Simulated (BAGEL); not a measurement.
# One shape, several levels: CH3BClNO (SMILES [H]/N=C(/Cl)OB)

Aim: a comparison of 4 runs (HF/STO-3G, HF/3-21G, HF/6-31G*, HF/cc-pVDZ) of CH3BClNO. 

The results are computed with BAGEL 1.2.2.

2 further runs of the same task are left out: 2 set aside as unsound or not needed.

## 1. Starting point

CH3BClNO has 8 atoms, charge 0, and is taken as a singlet. SMILES: `[H]/N=C(/Cl)OB`. One bond was lengthened or shortened from a relaxed shape.

Bond lengths: B1–O2 1.360 Å, O2–C3 1.564 Å, C3–N4 1.245 Å, C3–Cl5 1.719 Å, B1–H6 1.190 Å, B1–H7 1.196 Å, N4–H8 1.018 Å. Angles: B1–O2–C3 123.0°, O2–C3–N4 128.9°, O2–C3–Cl5 110.0°, N4–C3–Cl5 121.1°, O2–B1–H6 115.9°, O2–B1–H7 119.8°, C3–N4–H8 111.8°, H6–B1–H7 124.3°.

## 2. The energy at HF/STO-3G (density fitting with qzvpp-jkfit) (run 1)

Contents of job.json:

```json
{ "bagel" : [

{
  "title" : "molecule",
  "basis" : "sto-3g",
  "df_basis" : "qzvpp-jkfit",
  "angstrom" : true,
  "geometry" : [
    { "atom" : "B", "xyz" : [      -0.830493,       1.239287,       0.400881 ] },
    { "atom" : "O", "xyz" : [       0.457307,       0.808587,       0.320381 ] },
    { "atom" : "C", "xyz" : [       0.859000,      -0.563700,      -0.314300 ] },
    { "atom" : "N", "xyz" : [       0.324100,      -1.679100,      -0.170300 ] },
    { "atom" : "Cl", "xyz" : [       2.271000,      -0.374900,      -1.276700 ] },
    { "atom" : "H", "xyz" : [      -0.996493,       2.279387,       0.955781 ] },
    { "atom" : "H", "xyz" : [      -1.708493,       0.580387,      -0.074219 ] },
    { "atom" : "H", "xyz" : [      -0.493400,      -1.631200,       0.433900 ] }
  ]
},

{
  "title" : "hf"
},

{
  "title" : "print",
  "file" : "orbitals.molden",
  "orbitals" : true
}

]}
```

Started as:

```console
BAGEL_NUM_THREADS=1 BAGEL job.json > job.out
```

Output:

```text
* using 1 threads per process

  ===============================================================
  ===============================================================

  *** Geometry ***

  { "atom" : "B", "xyz" : [     -1.569404,      2.341913,      0.757555 ] },
  { "atom" : "O", "xyz" : [      0.864185,      1.528008,      0.605432 ] },
  { "atom" : "C", "xyz" : [      1.623275,     -1.065239,     -0.593941 ] },
[... 4 lines of this table left out ...]
  { "atom" : "H", "xyz" : [     -0.932391,     -3.082521,      0.819952 ] },

  Number of auxiliary basis functions:      486

  Since a DF basis is specified, we compute 2- and 3-index integrals:
    o Being stored without compression. Storage requirement is 0.004 GB

  Number of basis functions:       32
  Number of electrons      :       46

    * METHOD: MOLECULE                             0.15

  *** RHF ***

  === Nuclear Repulsion ===
   194.7416325598

      * DIIS with orbital gradients will be used.

  === RHF iteration (sto-3g) ===
      0       -645.48452869          0.02420146           0.02
      1       -645.61532956          0.01368936           0.02
      2       -645.65929373          0.00193094           0.02
[... 10 lines of this table left out ...]
     13       -645.66170281          0.00000001           0.02
    * SCF iteration converged.

    * Permanent dipole moment:
           (    0.721033,    -0.096394,    -0.430065) a.u.

    * METHOD: HF                                   0.37

    * METHOD: PRINT                                0.00

  ===============================================================
```

Wall time 0.79 s (1 thread of Arm Neoverse V2, shared host); peak memory 0.083 GiB.

## 3. The energy at HF/3-21G (density fitting with qzvpp-jkfit) (run 2)

Contents of hf.json:

```json
{ "bagel" : [

{
  "title" : "molecule",
  "basis" : "3-21g",
  "df_basis" : "qzvpp-jkfit",
  "angstrom" : true,
  "geometry" : [
    { "atom" : "B", "xyz" : [      -0.830493,       1.239287,       0.400881 ] },
    { "atom" : "O", "xyz" : [       0.457307,       0.808587,       0.320381 ] },
    { "atom" : "C", "xyz" : [       0.859000,      -0.563700,      -0.314300 ] },
    { "atom" : "N", "xyz" : [       0.324100,      -1.679100,      -0.170300 ] },
    { "atom" : "Cl", "xyz" : [       2.271000,      -0.374900,      -1.276700 ] },
    { "atom" : "H", "xyz" : [      -0.996493,       2.279387,       0.955781 ] },
    { "atom" : "H", "xyz" : [      -1.708493,       0.580387,      -0.074219 ] },
    { "atom" : "H", "xyz" : [      -0.493400,      -1.631200,       0.433900 ] }
  ]
},

{
  "title" : "hf"
},

{
  "title" : "print",
  "file" : "orbitals.molden",
  "orbitals" : true
}

]}
```

Started as:

```console
BAGEL_NUM_THREADS=1 BAGEL hf.json > hf.out
```

Output:

```text
* using 1 threads per process

  ===============================================================
  ===============================================================

  *** Geometry ***

  { "atom" : "B", "xyz" : [     -1.569404,      2.341913,      0.757555 ] },
  { "atom" : "O", "xyz" : [      0.864185,      1.528008,      0.605432 ] },
  { "atom" : "C", "xyz" : [      1.623275,     -1.065239,     -0.593941 ] },
[... 4 lines of this table left out ...]
  { "atom" : "H", "xyz" : [     -0.932391,     -3.082521,      0.819952 ] },

  Number of auxiliary basis functions:      486

  Since a DF basis is specified, we compute 2- and 3-index integrals:
    o Being stored without compression. Storage requirement is 0.012 GB

  Number of basis functions:       55
  Number of electrons      :       46

    * METHOD: MOLECULE                             0.16

  *** RHF ***

  === Nuclear Repulsion ===
   194.7416325598

      * DIIS with orbital gradients will be used.

  === RHF iteration (3-21g) ===
      0       -649.60766697          0.02724979           0.04
      1       -649.72034372          0.01969351           0.04
      2       -649.79309928          0.00198584           0.04
[... 12 lines of this table left out ...]
     15       -649.79634220          0.00000000           0.07
    * SCF iteration converged.

    * Permanent dipole moment:
           (    0.744556,    -0.066243,    -0.318361) a.u.

    * METHOD: HF                                   0.76

    * METHOD: PRINT                                0.01

  ===============================================================
```

It took 1.2 s on 1 thread of Arm Neoverse V2, shared host; peak memory 0.083 GiB.

Run 3 isn't shown in full; the table further down has it.

## 4. The energy at HF/cc-pVDZ (density fitting with qzvpp-jkfit) (run 4)

Contents of hf.json:

```json
{ "bagel": [

{
  "title": "molecule",
  "basis": "cc-pvdz.json",
  "df_basis": "qzvpp-jkfit",
  "angstrom": true,
  "geometry": [
    { "atom": "B", "xyz": [      -0.830493,       1.239287,       0.400881 ] },
    { "atom": "O", "xyz": [       0.457307,       0.808587,       0.320381 ] },
    { "atom": "C", "xyz": [       0.859000,      -0.563700,      -0.314300 ] },
    { "atom": "N", "xyz": [       0.324100,      -1.679100,      -0.170300 ] },
    { "atom": "Cl", "xyz": [       2.271000,      -0.374900,      -1.276700 ] },
    { "atom": "H", "xyz": [      -0.996493,       2.279387,       0.955781 ] },
    { "atom": "H", "xyz": [      -1.708493,       0.580387,      -0.074219 ] },
    { "atom": "H", "xyz": [      -0.493400,      -1.631200,       0.433900 ] }
  ]
},

{ "title": "hf" },

{ "title": "print", "file": "orbitals.molden", "orbitals": true }

]}
```

The basis set cc-pVDZ is read from a file made from the Basis Set Exchange's data (not shown).

Started as:

```console
BAGEL_NUM_THREADS=1 BAGEL hf.json > hf.out
```

Output:

```text
* using 1 threads per process

  ===============================================================
  ===============================================================

  *** Geometry ***

  { "atom" : "B", "xyz" : [     -1.569404,      2.341913,      0.757555 ] },
  { "atom" : "O", "xyz" : [      0.864185,      1.528008,      0.605432 ] },
  { "atom" : "C", "xyz" : [      1.623275,     -1.065239,     -0.593941 ] },
[... 4 lines of this table left out ...]
  { "atom" : "H", "xyz" : [     -0.932391,     -3.082521,      0.819952 ] },

  Number of auxiliary basis functions:      486

  Since a DF basis is specified, we compute 2- and 3-index integrals:
    o Being stored without compression. Storage requirement is 0.031 GB

  Number of basis functions:       89
  Number of electrons      :       46

    * METHOD: MOLECULE                             0.22

  *** RHF ***

  === Nuclear Repulsion ===
   194.7416325598

      * DIIS with orbital gradients will be used.

  === RHF iteration (cc-pvdz.json) ===
      0       -652.85060243          0.01730365           0.06
      1       -652.99843609          0.01320948           0.06
      2       -653.10555561          0.00169124           0.06
[... 12 lines of this table left out ...]
     15       -653.10995288          0.00000001           0.06
    * SCF iteration converged.

    * Permanent dipole moment:
           (    0.542550,    -0.090173,    -0.220752) a.u.

    * METHOD: HF                                   1.19

    * METHOD: PRINT                                0.02

  ===============================================================
```

Run time: 1.7 s. Hardware: 1 thread of Arm Neoverse V2, shared host; peak memory 0.12 GiB.

## 5. All runs side by side

```
run                                                              level  energy (Eh)  dipole moment (D)  HOMO energy (eV)  LUMO energy (eV)  wall time
  1                       HF/STO-3G (density fitting with qzvpp-jkfit)  -645.661703               2.15            -10.28              6.54     0.79 s
  2                        HF/3-21G (density fitting with qzvpp-jkfit)  -649.796342               2.07            -12.18              2.91      1.2 s
  3  HF/6-31G* (density fitting with qzvpp-jkfit, spherical functions)  -653.069681               1.64            -12.11              3.14      1.6 s
  4                      HF/cc-pVDZ (density fitting with qzvpp-jkfit)  -653.109953               1.51            -12.08              2.75      1.7 s
```

## 6. Outcome

```
            quantity          value
 run 4: total energy  -653.10995 Eh
run 4: dipole moment         1.51 D
  run 4: HOMO energy      -12.08 eV
  run 4: LUMO energy        2.75 eV
run 4: HOMO–LUMO gap       14.83 eV
```

**Reading.** The dipole moment (its size) runs from 1.51 D (HF/cc-pVDZ) to 2.15 D (HF/STO-3G). The HOMO–LUMO gap runs from 14.83 eV (HF/cc-pVDZ) to 16.82 eV (HF/STO-3G). In run 1 the basis is minimal, so the values are rough. All runs together took 5.3 s, the longest 1.7 s.
